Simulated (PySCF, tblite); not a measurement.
# C6H16AlNS: geometry, infrared bands and NMR shifts

What infrared bands and NMR shifts should C6H16AlNS (`CC[CH2][Al]([S]C)[N](C)C`) show?

The runs use tblite 0.8.0 and PySCF 2.14.0, with density-fitted response routines of our own; the level of theory stands in each step. All values are computed, except where a source is named. Atoms are numbered from 0 throughout.

### 1 The starting structure

25 atoms, charge 0, multiplicity 1; geometry from: force field or distance geometry start.

Bonds of the start (Å): C0–C1 1.52, C1–C2 1.47, C2–Al3 2.00, Al3–S4 2.26, S4–C5 1.83, Al3–N6 1.92, N6–C7 1.46, N6–C8 1.46, C0–H9 1.11, C0–H10 1.11, C0–H11 1.11, C1–H12 1.13, C1–H13 1.10, C2–H14 1.13, C2–H15 1.10, C5–H16 1.09, C5–H17 1.11, C5–H18 1.11, C7–H19 1.13, C7–H20 1.11, C7–H21 1.10, C8–H22 1.10, C8–H23 1.12, C8–H24 1.13.

### 2 Geometry optimisation with GFN2-xTB

What the job is given:

```
{"job": {"kind": "relax", "xc": "GFN2-xTB", "basis": "xTB"}, "charge": 0, "multiplicity": 1}
C      2.899300    -0.513700    -0.035000
C      2.217700     0.317900     1.041300
C      1.198400     1.194700     0.437100
Al    -0.252400     0.228700    -0.540200
S     -1.838800     1.446500    -1.586100
C     -2.060800     2.942900    -0.563000
N     -0.596900    -1.642000    -0.311000
C     -1.900600    -1.942100    -0.903400
C     -0.754800    -1.962800     1.100700
H      3.569200     0.190300    -0.569800
H      3.538500    -1.308500     0.409300
H      2.145800    -0.936000    -0.732600
H      3.030600     0.987000     1.457000
H      1.898100    -0.288100     1.896800
H      0.700000     1.797700     1.252800
H      1.653400     1.942800    -0.226900
H     -3.048900     3.396900    -0.690200
H     -1.219200     3.606000    -0.846700
H     -1.845300     2.630000     0.481600
H     -2.535800    -1.014500    -0.830800
H     -2.454000    -2.691800    -0.295900
H     -1.817200    -2.238500    -1.959500
H      0.174100    -1.931500     1.684900
H     -1.235200    -2.979000     1.131900
H     -1.476100    -1.208800     1.542800
```

Launch:

```bash
$ OMP_NUM_THREADS=1 python probes_run.py task.json out
```

This one command runs all jobs of the session in turn.

Standard output:

```text
step      E/eV     max force
  0    -767.73526    2.427
  1    -767.98004    0.793
  2    -768.07840    0.638
  3    -768.16682    0.696
  4    -768.24735    0.597
  5    -768.30644    0.600
  6    -768.35568    0.460
  7    -768.40618    0.448
  8    -768.45097    0.467
  9    -768.49056    0.568
 10    -768.52643    0.444
 11    -768.55487    0.348
 12    -768.57498    0.286
 13    -768.59073    0.352
 14    -768.60739    0.331
 15    -768.62778    0.388
 16    -768.64746    0.366
 17    -768.66297    0.267
 18    -768.67524    0.225
 19    -768.68663    0.250
 20    -768.69937    0.327
 21    -768.71183    0.256
 22    -768.72094    0.237
 23    -768.72697    0.200
 24    -768.73140    0.164
 25    -768.73587    0.177
 26    -768.74077    0.187
 27    -768.74744    0.180
 28    -768.75120    0.141
 29    -768.75579    0.150
 30    -768.75963    0.139
 31    -768.76382    0.172
 32    -768.76795    0.163
 33    -768.77219    0.139
 34    -768.77625    0.145
 35    -768.78098    0.207
 36    -768.78774    0.288
 37    -768.79636    0.326
 38    -768.80522    0.291
 39    -768.81365    0.199
 40    -768.81558    0.306
 41    -768.82334    0.209
 42    -768.82671    0.163
 43    -768.83177    0.119
 44    -768.83392    0.118
 45    -768.83663    0.108
 46    -768.83901    0.105
 47    -768.84145    0.128
 48    -768.84443    0.161
 49    -768.84781    0.145
 50    -768.85205    0.122
 51    -768.85705    0.150
 52    -768.86414    0.184
 53    -768.86992    0.192
 54    -768.87417    0.170
 55    -768.87777    0.103
 56    -768.88009    0.090
 57    -768.88246    0.098
 58    -768.88548    0.145
 59    -768.88838    0.132
 60    -768.89140    0.112
 61    -768.89505    0.112
 62    -768.89984    0.161
 63    -768.90597    0.197
 64    -768.91068    0.277
 65    -768.91899    0.190
 66    -768.92612    0.185
 67    -768.93586    0.192
 68    -768.94287    0.224
 69    -768.95091    0.332
 70    -768.96549    0.204
 71    -768.97511    0.236
 72    -768.98398    0.217
 73    -768.99087    0.172
 74    -768.99589    0.224
 75    -768.99925    0.240
 76    -769.00307    0.111
 77    -769.00529    0.112
 78    -769.00748    0.131
 79    -769.00951    0.093
 80    -769.01210    0.102
 81    -769.01507    0.100
 82    -769.01764    0.086
 83    -769.01942    0.100
 84    -769.02095    0.087
 85    -769.02252    0.088
 86    -769.02379    0.081
 87    -769.02464    0.072
 88    -769.02520    0.067
 89    -769.02575    0.061
 90    -769.02634    0.054
 91    -769.02695    0.044
 92    -769.02741    0.047
 93    -769.02781    0.047
 94    -769.02827    0.042
 95    -769.02885    0.052
 96    -769.02945    0.050
 97    -769.02991    0.048
 98    -769.03023    0.038
 99    -769.03050    0.030
100    -769.03075    0.037
101    -769.03099    0.028
102    -769.03121    0.032
103    -769.03145    0.036
104    -769.03177    0.043
105    -769.03221    0.057
106    -769.03279    0.056
107    -769.03346    0.051
108    -769.03421    0.064
109    -769.03511    0.062
110    -769.03625    0.077
111    -769.03761    0.088
112    -769.03904    0.089
113    -769.04046    0.083
114    -769.04197    0.085
115    -769.04373    0.085
116    -769.04576    0.101
117    -769.04799    0.103
118    -769.05064    0.117
119    -769.05408    0.134
120    -769.05487    0.267
121    -769.06048    0.162
122    -769.06386    0.111
123    -769.06813    0.091
124    -769.06991    0.098
125    -769.07165    0.070
126    -769.07283    0.060
127    -769.07371    0.060
128    -769.07452    0.077
129    -769.07589    0.078
130    -769.07700    0.065
131    -769.07793    0.064
132    -769.07880    0.076
133    -769.08041    0.086
134    -769.08222    0.083
135    -769.08411    0.074
136    -769.08559    0.084
137    -769.08704    0.080
138    -769.08764    0.126
139    -769.09036    0.088
140    -769.09215    0.081
141    -769.09536    0.089
142    -769.09664    0.091
143    -769.10022    0.093
144    -769.10389    0.106
145    -769.10606    0.118
146    -769.10823    0.162
147    -769.11122    0.134
148    -769.11456    0.076
149    -769.11716    0.071
150    -769.11967    0.069
151    -769.12060    0.109
152    -769.12121    0.052
153    -769.12189    0.034
154    -769.12241    0.033
155    -769.12264    0.028
156    -769.12282    0.026
157    -769.12298    0.022
158    -769.12312    0.020
159    -769.12324    0.020
160    -769.12336    0.021
161    -769.12350    0.025
162    -769.12366    0.029
163    -769.12384    0.030
164    -769.12404    0.034
165    -769.12429    0.039
166    -769.12458    0.038
167    -769.12491    0.037
168    -769.12526    0.043
169    -769.12559    0.037
170    -769.12590    0.031
171    -769.12618    0.034
172    -769.12642    0.032
173    -769.12657    0.018
174    -769.12665    0.017
175    -769.12671    0.019
176    -769.12677    0.017
177    -769.12684    0.018
178    -769.12693    0.021
179    -769.12705    0.022
180    -769.12724    0.032
181    -769.12751    0.035
182    -769.12784    0.042
183    -769.12816    0.043
184    -769.12843    0.034
185    -769.12868    0.039
186    -769.12895    0.036
187    -769.12921    0.030
188    -769.12943    0.032
189    -769.12964    0.037
190    -769.12987    0.043
191    -769.13012    0.036
192    -769.13035    0.024
193    -769.13053    0.026
194    -769.13068    0.032
195    -769.13082    0.029
196    -769.13096    0.021
197    -769.13107    0.020
198    -769.13116    0.019
199    -769.13124    0.019
200    -769.13133    0.020
201    -769.13145    0.022
202    -769.13167    0.030
203    -769.13193    0.039
204    -769.13229    0.045
205    -769.13276    0.047
206    -769.13324    0.038
207    -769.13355    0.039
208    -769.13363    0.045
209    -769.13390    0.027
210    -769.13403    0.022
211    -769.13428    0.020
212    -769.13440    0.020
213    -769.13455    0.021
214    -769.13469    0.021
215    -769.13488    0.023
216    -769.13502    0.022
217    -769.13517    0.024
218    -769.13531    0.028
219    -769.13548    0.033
220    -769.13568    0.027
221    -769.13588    0.027
222    -769.13612    0.029
223    -769.13640    0.038
224    -769.13683    0.050
225    -769.13725    0.042
226    -769.13760    0.038
227    -769.13746    0.087
228    -769.13796    0.027
229    -769.13806    0.019
230    -769.13818    0.015
231    -769.13821    0.013
232    -769.13825    0.016
233    -769.13831    0.015
234    -769.13833    0.011
235    -769.13836    0.008
```

Relaxation path: (not every step is listed)

```csv
step,energy from step 0 (eV),largest force (eV/Å)
0,0.0000,2.4272
1,-0.2448,0.7934
2,-0.3431,0.6384
3,-0.4316,0.6959
4,-0.5121,0.5975
5,-0.5712,0.6004
6,-0.6204,0.4601
7,-0.6709,0.4481
8,-0.7157,0.4666
30,-1.0244,0.1386
52,-1.1289,0.1837
74,-1.2606,0.2239
96,-1.2942,0.0502
118,-1.3154,0.1174
140,-1.3569,0.0808
162,-1.3884,0.0295
184,-1.3932,0.0340
206,-1.3980,0.0379
228,-1.4027,0.0273
230,-1.4029,0.0149
231,-1.4029,0.0135
232,-1.4030,0.0158
233,-1.4031,0.0148
234,-1.4031,0.0114
235,-1.4031,0.0083
```

Close pairs (by a distance rule), those that changed most:

```csv
bond,before (Å),after (Å),change (Å)
Al3–N6,1.916,1.795,-0.121
C1–C2,1.474,1.536,+0.062
Al3–S4,2.257,2.216,-0.041
C8–H24,1.133,1.096,-0.037
C1–H12,1.132,1.095,-0.037
C2–H14,1.130,1.098,-0.033
C7–H19,1.127,1.096,-0.030
C8–H23,1.124,1.097,-0.028
```

The next job starts from the end point, and lists it.

### 3 Infrared spectrum with GFN2-xTB

What the job is given:

```
{"job": {"kind": "ir", "xc": "GFN2-xTB", "basis": "xTB"}, "charge": 0, "multiplicity": 1}
C      2.396358     0.393900    -0.461448
C      2.106186     0.385556     1.030080
C      0.744021     1.027074     1.332809
Al    -0.669288     0.221634     0.156596
S     -1.733882     1.333772    -1.437153
C     -0.893110     2.965695    -1.465356
N     -1.222117    -1.478650     0.320196
C     -2.271640    -2.069351    -0.493564
C     -0.688122    -2.418226     1.285941
H      2.413429     1.412964    -0.844499
H      3.348256    -0.081301    -0.688449
H      1.599973    -0.155692    -0.982790
H      2.899841     0.922764     1.559698
H      2.114907    -0.647139     1.386688
H      0.519065     0.894686     2.398834
H      0.835226     2.113138     1.188209
H     -1.646586     3.700428    -1.730401
H     -0.114644     2.949628    -2.221578
H     -0.472169     3.201133    -0.492538
H     -3.110353    -2.404579     0.127416
H     -1.897421    -2.932323    -1.056311
H     -2.634692    -1.320134    -1.199002
H      0.079233    -1.922580     1.879490
H     -0.242231    -3.288625     0.789714
H     -1.471174    -2.779628     1.962631
```

Standard output:

```text
mode    cm-1     km/mol
  1     -45.4      0.42
  2      32.5      0.37
  3      46.6      3.71
  4      47.5      1.36
  5      70.6      0.15
  6      94.9      0.17
  7     110.5      1.50
  8     139.6      2.54
  9     157.7      5.81
 10     167.7      6.56
 11     204.9     10.14
 12     232.1     23.92
 13     249.1      2.47
 14     268.1      0.90
 15     297.5     17.71
 16     324.2      3.90
 17     374.4      0.95
 18     450.9     51.00
 19     552.6     26.79
 20     623.8    152.42
 21     671.6     91.64
 22     706.1     15.45
 23     823.7      2.59
 24     922.1      0.27
 25     929.5      1.28
 26     944.7      1.83
 27     984.6     24.97
 28     987.1     99.83
 29    1020.7      5.60
 30    1042.6      0.79
 31    1088.6      0.01
 32    1102.5      7.07
 33    1124.9      1.79
 34    1169.6     34.60
 35    1175.7      5.57
 36    1214.1      0.69
 37    1260.4     30.96
 38    1263.7      1.40
 39    1312.0      4.96
 40    1333.0      4.48
 41    1399.1      1.98
 42    1406.4      2.37
 43    1415.0      0.62
 44    1442.3      3.16
 45    1456.3      2.91
 46    1460.0      3.98
 47    1469.6      2.00
 48    1471.6      2.58
 49    1479.1      2.91
 50    1485.7      3.07
 51    1495.3      0.39
 52    1498.3      8.11
 53    1507.9      1.28
 54    2869.0     62.06
 55    2878.7    129.04
 56    2886.0     58.06
 57    2892.7     43.30
 58    2901.4     31.46
 59    2915.3     37.46
 60    2922.8    157.66
 61    2933.3     93.00
 62    2967.7     35.64
 63    2981.9     43.87
 64    2998.8     37.33
 65    3016.2     41.77
 66    3021.2      5.77
 67    3028.1     35.60
 68    3036.1      7.14
 69    3047.0      4.04
```

Which atoms move in the most intense modes:

```csv
cm⁻¹,km/mol,atoms
624,152.4,"Al3 33 %, C2 30 %, H14 23 %"
672,91.6,"Al3 45 %, C7 11 %, C8 11 %"
987,99.8,"N6 21 %, C7 19 %, H22 18 %, C8 18 %"
2869,62.1,H15 79 %
2879,129.0,H11 87 %
2886,58.1,"H23 53 %, H24 36 %"
2923,157.7,"H20 37 %, H19 37 %, H24 13 %"
2933,93.0,H12 85 %
```

### 4 Nuclear shieldings: PBE0/pcSseg-1

The job, as its differences from that of step 3:

```diff
@@ -1,2 +1,2 @@
-{"job": {"kind": "ir", "xc": "GFN2-xTB", "basis": "xTB"}, "charge": 0, "multiplicity": 1}
+{"job": {"kind": "nmr", "xc": "PBE0", "basis": "pcSseg-1"}, "charge": 0, "multiplicity": 1}
 C      2.396358     0.393900    -0.461448
```

Method: GIAO PBE0/pcSseg-1 NMR shielding, non-relativistic, gas phase.

Standard output:

```text
coarse grid: 20752 points
cycle   1  E = -932.8963679213  dE =  5.271e-01  |g| = 5.518e-01  |ddm| = 4.283e+00
cycle   2  E = -932.8535187709  dE =  4.285e-02  |g| = 7.153e-01  |ddm| = 1.181e+00
cycle   3  E = -932.9770728363  dE = -1.236e-01  |g| = 1.200e-01  |ddm| = 6.778e-01
cycle   4  E = -932.9799761259  dE = -2.903e-03  |g| = 3.985e-02  |ddm| = 1.284e-01
cycle   5  E = -932.9803100274  dE = -3.339e-04  |g| = 8.292e-03  |ddm| = 3.745e-02
cycle   6  E = -932.9803261114  dE = -1.608e-05  |g| = 3.147e-03  |ddm| = 1.249e-02
cycle   7  E = -932.9803284610  dE = -2.350e-06  |g| = 6.080e-04  |ddm| = 3.702e-03
final grid: 187832 points
cycle   8  E = -933.0341819629  dE = -4.332e-05  |g| = 1.113e-02  |ddm| = 3.038e-02
cycle   9  E = -933.0341608194  dE =  2.114e-05  |g| = 1.438e-02  |ddm| = 2.139e-02
cycle  10  E = -933.0342131830  dE = -5.236e-05  |g| = 1.469e-03  |ddm| = 1.295e-02
cycle  11  E = -933.0342136233  dE = -4.403e-07  |g| = 3.096e-04  |ddm| = 1.203e-03
cycle  12  E = -933.0342136419  dE = -1.858e-08  |g| = 1.030e-04  |ddm| = 3.736e-04
cycle  13  E = -933.0342136446  dE = -2.664e-09  |g| = 3.183e-05  |ddm| = 1.361e-04
cycle  14  E = -933.0342136448  dE = -2.376e-10  |g| = 4.754e-06  |ddm| = 2.907e-05
converged SCF energy = -933.0342136448

GIAO shielding tensors (ppm)
atom      isotropic    diamagn.    paramagn.     s11        s22        s33       span
  0 C      160.546     252.757     -92.211    139.491    160.031    182.115     42.625
  1 C      163.707     248.932     -85.225    158.589    162.886    169.646     11.056
  2 C      173.545     254.421     -80.875    149.778    169.389    201.470     51.692
  3 Al     356.953     801.838    -444.885    333.012    345.091    392.755     59.743
  4 S      663.276    1061.834    -398.558    626.079    647.884    715.864     89.785
  5 C      174.613     250.633     -76.021    165.248    168.349    190.241     24.993
  6 N      199.631     329.944    -130.313    134.503    221.894    242.497    107.994
  7 C      143.270     243.549    -100.278    118.620    129.425    181.767     63.147
  8 C      143.424     245.393    -101.968    118.321    129.722    182.229     63.907
  9 H       30.473      32.440      -1.968     27.040     29.218     35.160      8.121
 10 H       30.064      30.029       0.036     25.490     26.843     37.860     12.370
 11 H       30.837      34.343      -3.505     27.251     30.925     34.337      7.086
 12 H       29.804      29.880      -0.076     24.509     27.768     37.136     12.627
 13 H       30.146      32.838      -2.692     26.130     28.936     35.372      9.243
 14 H       30.692      32.667      -1.976     26.390     27.949     37.737     11.347
 15 H       30.570      33.504      -2.935     26.550     29.393     35.765      9.215
 16 H       29.497      28.780       0.717     23.114     26.988     38.390     15.276
 17 H       29.483      31.048      -1.566     23.999     27.048     37.400     13.401
 18 H       29.554      32.414      -2.860     23.105     29.858     35.699     12.595
 19 H       29.212      28.121       1.091     24.992     26.512     36.132     11.140
 20 H       29.196      29.143       0.053     24.979     26.622     35.987     11.008
 21 H       28.416      30.543      -2.127     21.751     30.947     32.551     10.800
 22 H       28.525      32.318      -3.794     22.865     29.561     33.148     10.283
 23 H       29.067      30.142      -1.075     24.861     26.680     35.660     10.799
 24 H       29.083      29.069       0.014     24.763     26.415     36.071     11.308
```

Wall time 51 s (1 thread of Intel Xeon 6975P-C, shared host); peak memory 1.1 GiB.

Shifts follow as δ = σ(reference) − σ, with reference shieldings (ppm) from runs at the same level and on the same kind of geometry: ¹H TMS 31.72, ¹³C TMS 186.9, ¹⁵N NH3 267.7, ³³S CS2 504, ²⁷Al AlH4- 490.0. The references are single molecules in the gas phase, so shifts against H2O, NH3, PH3, H3PO4 or CFCl3 are not on the usual liquid scales and can be off by tens of ppm. Shifts against hydride references such as AlH4− lie on their own scale. Atoms listed in one row are averaged.

```csv
atoms,environment,σ (ppm),δ (ppm)
"C7, C8",methyl carbon bonded to N,143.3,43.6
C0,methyl carbon,160.5,26.4
C1,sp3 CH2,163.7,23.2
C2,sp3 CH2 bonded to Al,173.5,13.4
C5,methyl carbon bonded to S,174.6,12.3
"H19, H20, H21, H22, H23, H24",hydrogen on a methyl carbon bonded to N,28.92,2.80
"H16, H17, H18",hydrogen on a methyl carbon bonded to S,29.51,2.21
"H12, H13",hydrogen on an sp3 CH2,29.98,1.74
"H9, H10, H11",hydrogen on a methyl carbon,30.46,1.26
"H14, H15",hydrogen on an sp3 CH2 bonded to Al,30.63,1.09
Al3,"aluminium bonded to C, N, S",357.0,133.0
S4,"sulfur bonded to C, Al",663,-160
N6,"nitrogen bonded to 2 C, Al",199.6,68.1
```

The run also stored atomic charges by several schemes (e):

```csv
atoms,Mulliken,IAO,Hirshfeld,ESP fit
C0,-0.31,-0.40,-0.11,-0.23
C1,-0.28,-0.23,-0.07,0.15
C2,-0.61,-0.59,-0.21,-0.22
Al3,1.02,0.85,0.47,0.52
S4,-0.43,-0.25,-0.18,-0.41
C5,-0.38,-0.48,-0.12,-0.20
N6,-0.86,-0.51,-0.23,-0.15
"C7, C8",-0.07,-0.29,-0.08,-0.38
```

Mayer bond orders: C0–C1 1.05, C1–C2 1.03, C2–Al3 0.83, Al3–S4 0.94, S4–C5 1.00, Al3–N6 0.96, N6–C7 0.96, N6–C8 0.97.

### 5 Outcome

| quantity | value |
| --- | --- |
| strongest single infrared mode (GFN2-xTB) | 2923 cm⁻¹, 158 km/mol |
| zero-point energy (GFN2-xTB) | 131.2 kcal/mol |
| ¹³C shifts against TMS (PBE0/pcSseg-1, means over atoms taken as alike) | 43.6, 26.4, 23.2, 13.4, 12.3 ppm |
| ¹H shifts against TMS (PBE0/pcSseg-1, means over atoms taken as alike) | 2.80, 2.21, 1.74, 1.26, 1.09 ppm |
| ²⁷Al shifts against AlH4- (PBE0/pcSseg-1) | 133.0 ppm |
| ³³S shifts against CS2 (PBE0/pcSseg-1) | -160 ppm |
| ¹⁵N shifts against NH3 (PBE0/pcSseg-1) | 68.1 ppm |

Relaxing lowered the energy by 1.403 eV in 235 steps; the close pair that moved most is Al3–N6, from 1.916 to 1.795 Å. The lowest mode is imaginary (45i cm⁻¹), so the xTB geometry is not a minimum. The strongest single mode, at 2923 cm⁻¹, moves mainly H20 and H19. GFN2-xTB is a fitted tight-binding method: band positions and strengths are rough. Its intensities can rank the bands wrongly. C7, C8 (mean) (methyl carbon bonded to N) lies farthest downfield among carbon, at 43.6 ppm; pulled downfield by the heteroatom. The most deshielded hydrogen is H19, H20, H21, H22, H23, H24 (mean) (hydrogen on a methyl carbon bonded to N), at 2.80 ppm: its carbon carries N, which withdraws density. At PBE0/pcSseg-1: The largest span, 108 ppm, is at N6, where the paramagnetic term is -130 ppm.
